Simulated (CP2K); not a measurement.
# InPH4O (SMILES O[PH][InH2]) at PM3, part 2 of 2

CP2K 2026.2.

## Step 3: The doublet cation

qs.inp reads:

```
&GLOBAL
 PROJECT_NAME qs
 RUN_TYPE ENERGY
 PRINT_LEVEL MEDIUM
&END GLOBAL
&FORCE_EVAL
 METHOD QUICKSTEP
 &DFT
  CHARGE 1
  MULTIPLICITY 2
  UNRESTRICTED_KOHN_SHAM T
  &QS
   METHOD PM3
   EPS_DEFAULT 1.0E-10
   &SE
    &COULOMB
     CUTOFF [angstrom] 50
     RC_RANGE [angstrom] 0
    &END COULOMB
    &EXCHANGE
     CUTOFF [angstrom] 50
     RC_RANGE [angstrom] 0
    &END EXCHANGE
   &END SE
  &END QS
  &POISSON
   PERIODIC NONE
   POISSON_SOLVER ANALYTIC
  &END POISSON
  &SCF
   SCF_GUESS ATOMIC
   EPS_SCF 1.0E-06
   MAX_SCF 100
   ADDED_MOS 4
   &DIAGONALIZATION
    ALGORITHM STANDARD
   &END DIAGONALIZATION
   &MIXING
    METHOD DIRECT_P_MIXING
    ALPHA 0.4
   &END MIXING
  &END SCF
  &PRINT
   &MOMENTS
    PERIODIC F
    REFERENCE COM
    MAX_MOMENT 1
   &END MOMENTS
   &MO ON
    ENERGIES T
    OCCUPATION_NUMBERS T
    NDIGITS 6
    &EACH
     QS_SCF 0
    &END EACH
    ADD_LAST NUMERIC
   &END MO
   &HIRSHFELD OFF
   &END HIRSHFELD
  &END PRINT
 &END DFT
 &SUBSYS
  &CELL
   ABC 21.5 19.3 18.5
   PERIODIC NONE
  &END CELL
  &COORD
   O     -1.844500     0.146900     0.079200
   P     -0.622800    -0.370000    -0.935500
   In     1.396900     0.365900     0.345900
   H     -2.634300     0.311800    -0.441900
   H     -0.483700    -1.722100    -0.492200
   H      1.278200     1.623200     1.518000
   H      2.910100    -0.355700    -0.073500
  &END COORD
  &TOPOLOGY
   &CENTER_COORDINATES
   &END CENTER_COORDINATES
  &END TOPOLOGY
 &END SUBSYS
&END FORCE_EVAL
```

The run is started by

```
$ OMP_NUM_THREADS=1 cp2k.psmp qs.inp > qs.out
```

Log:

```text
CP2K| version string:                                       CP2K version 2026.2
 CP2K| Input file name                                                    qs.inp

 GLOBAL| Basis set file name                                           BASIS_SET
 GLOBAL| Potential file name                                           POTENTIAL
 GLOBAL| Coordinate file name                                      __STD_INPUT__
 GLOBAL| Method name                                                        CP2K
 GLOBAL| Project name                                                         qs
 GLOBAL| Run type                                                         ENERGY
 GLOBAL| FFT library                                                       FFTW3
 GLOBAL| Diagonalization library                                       ScaLAPACK
 GLOBAL| Global print level                                               MEDIUM
 GLOBAL| Total number of message passing processes                             1
 GLOBAL| Number of threads for this process                                    1
 GLOBAL| CPU model name                                                  UNKNOWN

 CELL| Volume [angstrom^3]:                                          7676.575000
 CELL| Vector a [angstrom]:      21.500     0.000     0.000   |a| =    21.500000
 CELL| Vector b [angstrom]:       0.000    19.300     0.000   |b| =    19.300000
 CELL| Vector c [angstrom]:       0.000     0.000    18.500   |c| =    18.500000
 CELL| Angle (b,c), alpha [degree]:                                    90.000000
 CELL| Angle (a,c), beta  [degree]:                                    90.000000
 CELL| Angle (a,b), gamma [degree]:                                    90.000000
 CELL| Numerically orthorhombic:                                             YES
 CELL| Periodicity                                                          NONE

 GENERATE|  Preliminary Number of Bonds generated:                             0
 GENERATE|  Achieved consistency in connectivity generation.

                                   2008 - 2015

 SEMIEMPIRICAL|                             Coulomb Integral cutoff/taper values
 SEMIEMPIRICAL| Cutoff [a.u.]                                             94.486
 SEMIEMPIRICAL| Taper  [a.u.]                                             94.486
 SEMIEMPIRICAL| Range  [a.u.]                                              0.000

 SEMIEMPIRICAL|                            Exchange Integral cutoff/taper values
 SEMIEMPIRICAL| Cutoff [a.u.]                                             94.486
 SEMIEMPIRICAL| Taper  [a.u.]                                             94.486
 SEMIEMPIRICAL| Range  [a.u.]                                              0.000

 ATOMIC KIND INFORMATION

  1. Atomic kind: O                                     Number of atoms:       1

     Orbital Basis Set                                             Oxygen_STO-6G

       Number of orbital shell sets:                                           2
       Number of orbital shells:                                               2
       Number of primitive Cartesian functions:                               12
       Number of Cartesian basis functions:                                    4
       Number of spherical basis functions:                                    4
       Norm type:                                                              2

     AE Potential information for                                         Oxygen
       Gaussian exponent of the core charge distribution:               3.753049
       Electronic configuration (s p d ...):                       2   4   0   0

  2. Atomic kind: P                                     Number of atoms:       1

     Orbital Basis Set                                         Phosphorus_STO-6G

       Number of orbital shell sets:                                           2
       Number of orbital shells:                                               2
       Number of primitive Cartesian functions:                               12
       Number of Cartesian basis functions:                                    4
       Number of spherical basis functions:                                    4
       Norm type:                                                              2

     AE Potential information for                                     Phosphorus
       Gaussian exponent of the core charge distribution:               1.779993
       Electronic configuration (s p d ...):                       2   3   0   0

  3. Atomic kind: In                                    Number of atoms:       1

     Orbital Basis Set                                             Indium_STO-6G

       Number of orbital shell sets:                                           2
       Number of orbital shells:                                               2
       Number of primitive Cartesian functions:                               12
       Number of Cartesian basis functions:                                    4
       Number of spherical basis functions:                                    4
       Norm type:                                                              2

     AE Potential information for                                         Indium
       Gaussian exponent of the core charge distribution:               0.964506
       Electronic configuration (s p d ...):                       2   1   0   0

  4. Atomic kind: H                                     Number of atoms:       4

     Orbital Basis Set                                           Hydrogen_STO-6G

       Number of orbital shell sets:                                           1
       Number of orbital shells:                                               1
       Number of primitive Cartesian functions:                                6
       Number of Cartesian basis functions:                                    1
       Number of spherical basis functions:                                    1
       Norm type:                                                              2

     AE Potential information for                                       Hydrogen
       Gaussian exponent of the core charge distribution:              12.500000
       Electronic configuration (s p d ...):                       1   0   0   0

 MOLECULE KIND INFORMATION

 All atoms are their own molecule, skipping detailed information

 TOTAL NUMBERS AND MAXIMUM NUMBERS

  Total number of            - Atomic kinds:                                   4
                             - Atoms:                                          7
                             - Shell sets:                                    10
                             - Shells:                                        10
                             - Primitive Cartesian functions:                 60
                             - Cartesian basis functions:                     16
                             - Spherical basis functions:                     16

  Maximum angular momentum of the orbital basis functions:                     1

 MODULE QUICKSTEP: ATOMIC COORDINATES IN ANGSTROM

   Atom Kind Element         X             Y             Z       Z(eff)     Mass
      1    1 O     8      8.767600      9.846350      9.037950   6.0000  15.9994
      2    2 P    15      9.989300      9.329450      8.023250   5.0000  30.9738
      3    3 In   49     12.009000     10.065350      9.304650   3.0000 114.8180
      4    4 H     1      7.977800     10.011250      8.516850   1.0000   1.0079
      5    4 H     1     10.128400      7.977350      8.466550   1.0000   1.0079
      6    4 H     1     11.890300     11.322650     10.476750   1.0000   1.0079
      7    4 H     1     13.522200      9.343750      8.885250   1.0000   1.0079

 SCF PARAMETERS         Density guess:                                    ATOMIC
                        --------------------------------------------------------
                        max_scf:                                             100
                        max_scf_history:                                       0
                        max_diis:                                              4
                        --------------------------------------------------------
                        eps_scf:                                        1.00E-06
                        eps_scf_history:                                0.00E+00
                        eps_diis:                                       1.00E-01
                        eps_eigval:                                     1.00E-05
                        --------------------------------------------------------
                        level_shift [a.u.]:                             0.000000
                        added MOs                                         4    4
                        --------------------------------------------------------
                        Mixing method:                           DIRECT_P_MIXING
                        --------------------------------------------------------
                        No outer SCF

 PW_GRID| Information for grid number                                          1
 PW_GRID| Cutoff [a.u.]                                                      1.0
 PW_GRID| spherical cutoff:                                                   NO
 PW_GRID|   Bounds   1            -10       9                Points:          20
 PW_GRID|   Bounds   2             -9       8                Points:          18
 PW_GRID|   Bounds   3             -7       7                Points:          15
 PW_GRID| Volume element (a.u.^3)   9.593         Volume (a.u.^3)     51804.0966
 PW_GRID| Grid span                                                    FULLSPACE

 POISSON| Solver                                                        ANALYTIC
 POISSON| Periodicity                                                       NONE

 Extrapolation method: initial_guess

 Spin 1

 Number of electrons:                                                          9
 Number of occupied orbitals:                                                  9
 Number of molecular orbitals:                                                13

 Spin 2

 Number of electrons:                                                          8
 Number of occupied orbitals:                                                  8
 Number of molecular orbitals:                                                12

 Number of orbital functions:                                                 16
 Number of independent orbital functions:                                     16

 SCF WAVEFUNCTION OPTIMIZATION

  Step     Update method      Time    Convergence         Total energy    Change
  ------------------------------------------------------------------------------
     1 P_Mix/Diag. 0.40E+00    0.0     0.46778052       -15.5769634679 -1.56E+01
     2 P_Mix/Diag. 0.40E+00    0.0     0.25524066       -16.7633008395 -1.19E+00
     3 P_Mix/Diag. 0.40E+00    0.0     0.15111886       -17.6245313637 -8.61E-01
     4 P_Mix/Diag. 0.40E+00    0.0     0.08944780       -18.2010851262 -5.77E-01
     5 DIIS/Diag.  0.65E-02    0.0     0.10310230       -18.5708650438 -3.70E-01
     6 P_Mix/Diag. 0.40E+00    0.0     0.01216805       -19.1699434865 -5.99E-01
     7 DIIS/Diag.  0.77E-03    0.0     0.01193412       -19.1701319189 -1.88E-04
     8 DIIS/Diag.  0.19E-02    0.0     0.00464974       -19.1707152819 -5.83E-04
     9 DIIS/Diag.  0.20E-02    0.0     0.00132488       -19.1705119389  2.03E-04
    10 DIIS/Diag.  0.20E-02    0.0     0.00218942       -19.1705339310 -2.20E-05
    11 DIIS/Diag.  0.19E-02    0.0     0.03964544       -19.1706057624 -7.18E-05
    12 DIIS/Diag.  0.57E-03    0.0     0.00412265       -19.1715495571 -9.44E-04
    13 DIIS/Diag.  0.29E-03    0.0     0.00377337       -19.1715918323 -4.23E-05
    14 DIIS/Diag.  0.13E-03    0.0     0.00084960       -19.1716093609 -1.75E-05
    15 DIIS/Diag.  0.95E-04    0.0     0.00074402       -19.1716113306 -1.97E-06
    16 DIIS/Diag.  0.56E-04    0.0     0.00037456       -19.1716119809 -6.50E-07
    17 DIIS/Diag.  0.38E-04    0.0     0.00042633       -19.1716121175 -1.37E-07
    18 DIIS/Diag.  0.20E-04    0.0     0.00019497       -19.1716121949 -7.73E-08
    19 DIIS/Diag.  0.12E-04    0.0     0.00013476       -19.1716122108 -1.59E-08
    20 DIIS/Diag.  0.63E-05    0.0     0.00011306       -19.1716122228 -1.21E-08
    21 DIIS/Diag.  0.45E-05    0.0     0.00006179       -19.1716122313 -8.45E-09
    22 DIIS/Diag.  0.32E-05    0.0     0.00002373       -19.1716122339 -2.61E-09
    23 DIIS/Diag.  0.23E-05    0.0     0.00002432       -19.1716122344 -4.86E-10
    24 DIIS/Diag.  0.12E-05    0.0     0.00001585       -19.1716122347 -2.92E-10
    25 DIIS/Diag.  0.90E-06    0.0     0.00000438       -19.1716122348 -1.03E-10
    26 DIIS/Diag.  0.68E-06    0.0     0.00000379       -19.1716122348 -2.97E-11
    27 DIIS/Diag.  0.55E-06    0.0     0.00000227       -19.1716122348 -1.81E-11
    28 DIIS/Diag.  0.50E-06    0.0     0.00000332       -19.1716122348 -1.36E-12
    29 DIIS/Diag.  0.35E-06    0.0     0.00000109       -19.1716122348 -8.37E-12
    30 DIIS/Diag.  0.29E-06    0.0     0.00000205       -19.1716122348 -2.12E-12
    31 DIIS/Diag.  0.37E-06    0.0     0.00000073       -19.1716122348  9.49E-13

  *** SCF run converged in    31 steps ***

  Core-core repulsion energy [eV]:                            675.25496399567214
  Core Hamiltonian energy [eV]:                              -789.18691550458823
  Two-electron integral energy [eV]:                         -815.50829632506873
  Electronic energy [eV]:                                   -1196.94106366712253

  Total energy [eV]:                                         -521.68609967145051

  Atomic reference energy [eV]:                               528.98200244440079
  Heat of formation [kcal/mol]:                               168.24752820272499

 MO| ALPHA EIGENVALUES AND OCCUPATION NUMBERS
 MO|
 MO|  Index      Eigenvalue [a.u.]        Eigenvalue [eV]             Occupation
 MO|      1              -1.557526             -42.382438               1.000000
 MO|      2              -1.062132             -28.902079               1.000000
 MO|      3              -0.824324             -22.430999               1.000000
 MO|      4              -0.752483             -20.476095               1.000000
 MO|      5              -0.734789             -19.994632               1.000000
 MO|      6              -0.685285             -18.647552               1.000000
 MO|      7              -0.596296             -16.226038               1.000000
 MO|      8              -0.583182             -15.869200               1.000000
 MO|      9              -0.525430             -14.297691               1.000000
 MO|     10              -0.269888              -7.344027               0.000000
 MO|     11              -0.251513              -6.844021               0.000000
 MO|     12              -0.162289              -4.416098               0.000000
 MO|     13              -0.156916              -4.269893               0.000000
 MO| Sum:                                                               9.000000
 MO| E(Fermi):           -0.525430 a.u.        -14.297691 eV
 MO| Band gap:            0.255542 a.u.          6.953664 eV

 MO| BETA EIGENVALUES AND OCCUPATION NUMBERS
 MO|
 MO|  Index      Eigenvalue [a.u.]        Eigenvalue [eV]             Occupation
 MO|      1              -1.553623             -42.276234               1.000000
 MO|      2              -1.036518             -28.205094               1.000000
 MO|      3              -0.811454             -22.080780               1.000000
 MO|      4              -0.732729             -19.938561               1.000000
 MO|      5              -0.726010             -19.755734               1.000000
 MO|      6              -0.672675             -18.304415               1.000000
 MO|      7              -0.582745             -15.857294               1.000000
 MO|      8              -0.572677             -15.583346               1.000000
 MO|      9              -0.305878              -8.323364               0.000000
 MO|     10              -0.256489              -6.979423               0.000000
 MO|     11              -0.226993              -6.176791               0.000000
 MO|     12              -0.151409              -4.120043               0.000000
 MO| Sum:                                                               8.000000
 MO| E(Fermi):           -0.572677 a.u.        -15.583346 eV
 MO| Band gap:            0.266799 a.u.          7.259982 eV

 POPULATION ANALYSIS

 # Atom  Element  Kind  Atomic population (alpha,beta)   Net charge  Spin moment
      1     O        1           3.299915     3.197133    -0.497049     0.102782
      2     P        2           2.100185     1.565876     1.333939     0.534309
      3     In       3           1.628879     1.387219    -0.016099     0.241660
      4     H        4           0.374028     0.362357     0.263615     0.011671
      5     H        4           0.581027     0.588991    -0.170019    -0.007964
      6     H        4           0.504826     0.449852     0.045322     0.054973
      7     H        4           0.511139     0.448570     0.040290     0.062569
 # Total charge and spin         9.000000     8.000000     1.000000

 SE_DIPOLE| Dipole type                                             non-periodic
 SE_DIPOLE| Moment [a.u.]           2.20809035       0.91551008       2.16475322
 SE_DIPOLE| Moment [Debye]          5.61240531       2.32699430       5.50225334
 SE_DIPOLE| Derivative [a.u.]       0.00000000       0.00000000       0.00000000

 ENERGY| Total FORCE_EVAL ( QS ) energy [hartree]            -19.171612234846179

 MEMORY| Estimated peak process memory [MiB]                                 138

 -------------------------------------------------------------------------------
 ----                             MULTIGRID INFO                            ----
 -------------------------------------------------------------------------------
 total grid count     :          1806              cutoff [a.u.]            1.00

 -------------------------------------------------------------------------------
 -                                                                             -
 -                                T I M I N G                                  -
 -                                                                             -
 -------------------------------------------------------------------------------
 SUBROUTINE                       CALLS  ASD         SELF TIME        TOTAL TIME
                                MAXIMUM       AVERAGE  MAXIMUM  AVERAGE  MAXIMUM
 CP2K                                 1  1.0    0.002    0.002    0.060    0.060
 qs_energies                          1  2.0    0.000    0.000    0.054    0.054
 scf_env_do_scf                       1  3.0    0.000    0.000    0.053    0.053
 scf_env_do_scf_inner_loop           31  4.0    0.001    0.001    0.053    0.053
 qs_scf_new_mos                      31  5.0    0.000    0.000    0.039    0.039
 calculate_dm_sparse                 62  6.0    0.000    0.000    0.025    0.025
 cp_dbcsr_plus_fm_fm_t               62  7.0    0.000    0.000    0.025    0.025
 dbcsr_multiply_generic              62  8.0    0.001    0.001    0.019    0.019
 qs_ks_update_qs_env                 31  5.0    0.000    0.000    0.011    0.011
 rebuild_ks_matrix                   31  6.0    0.000    0.000    0.011    0.011
 build_se_fock_matrix                31  7.0    0.000    0.000    0.011    0.011
 make_m2s                           124  9.0    0.001    0.001    0.010    0.010
 build_fock_matrix_coulomb           31  8.0    0.001    0.001    0.009    0.009
 dbcsr_finalize                    1073 10.3    0.002    0.002    0.006    0.006
 dbcsr_complete_redistribute        186  8.3    0.003    0.003    0.006    0.006
 -------------------------------------------------------------------------------

 -------------------------------------------------------------------------------
```

It took 0.26 s on 1 thread of Arm Neoverse V2, shared host.

## Step 4: What came out

The summary covers parts 1 to 2.

At PM3:

| quantity | value |
| --- | --- |
| singlet InPH4O: total energy | -19.48298 Eh |
| singlet InPH4O: dipole moment | 3.07 D |
| singlet InPH4O: HOMO energy | -8.64 eV |
| singlet InPH4O: LUMO energy | -2.96 eV |
| singlet InPH4O: HOMO–LUMO gap | 5.68 eV |
| singlet InPH4O: heat of formation | -27.1 kcal/mol |
| doublet cation: total energy | -19.17161 Eh |
| doublet cation: HOMO energy (highest over α and β) | -14.30 eV |
| doublet cation: LUMO energy (lowest over α and β) | -8.32 eV |
| doublet cation: heat of formation | 168.2 kcal/mol |
| vertical ionisation energy (to the doublet cation) | 8.473 eV |

In words: Removing an electron at fixed nuclei costs 8.47 eV (195 kcal/mol).
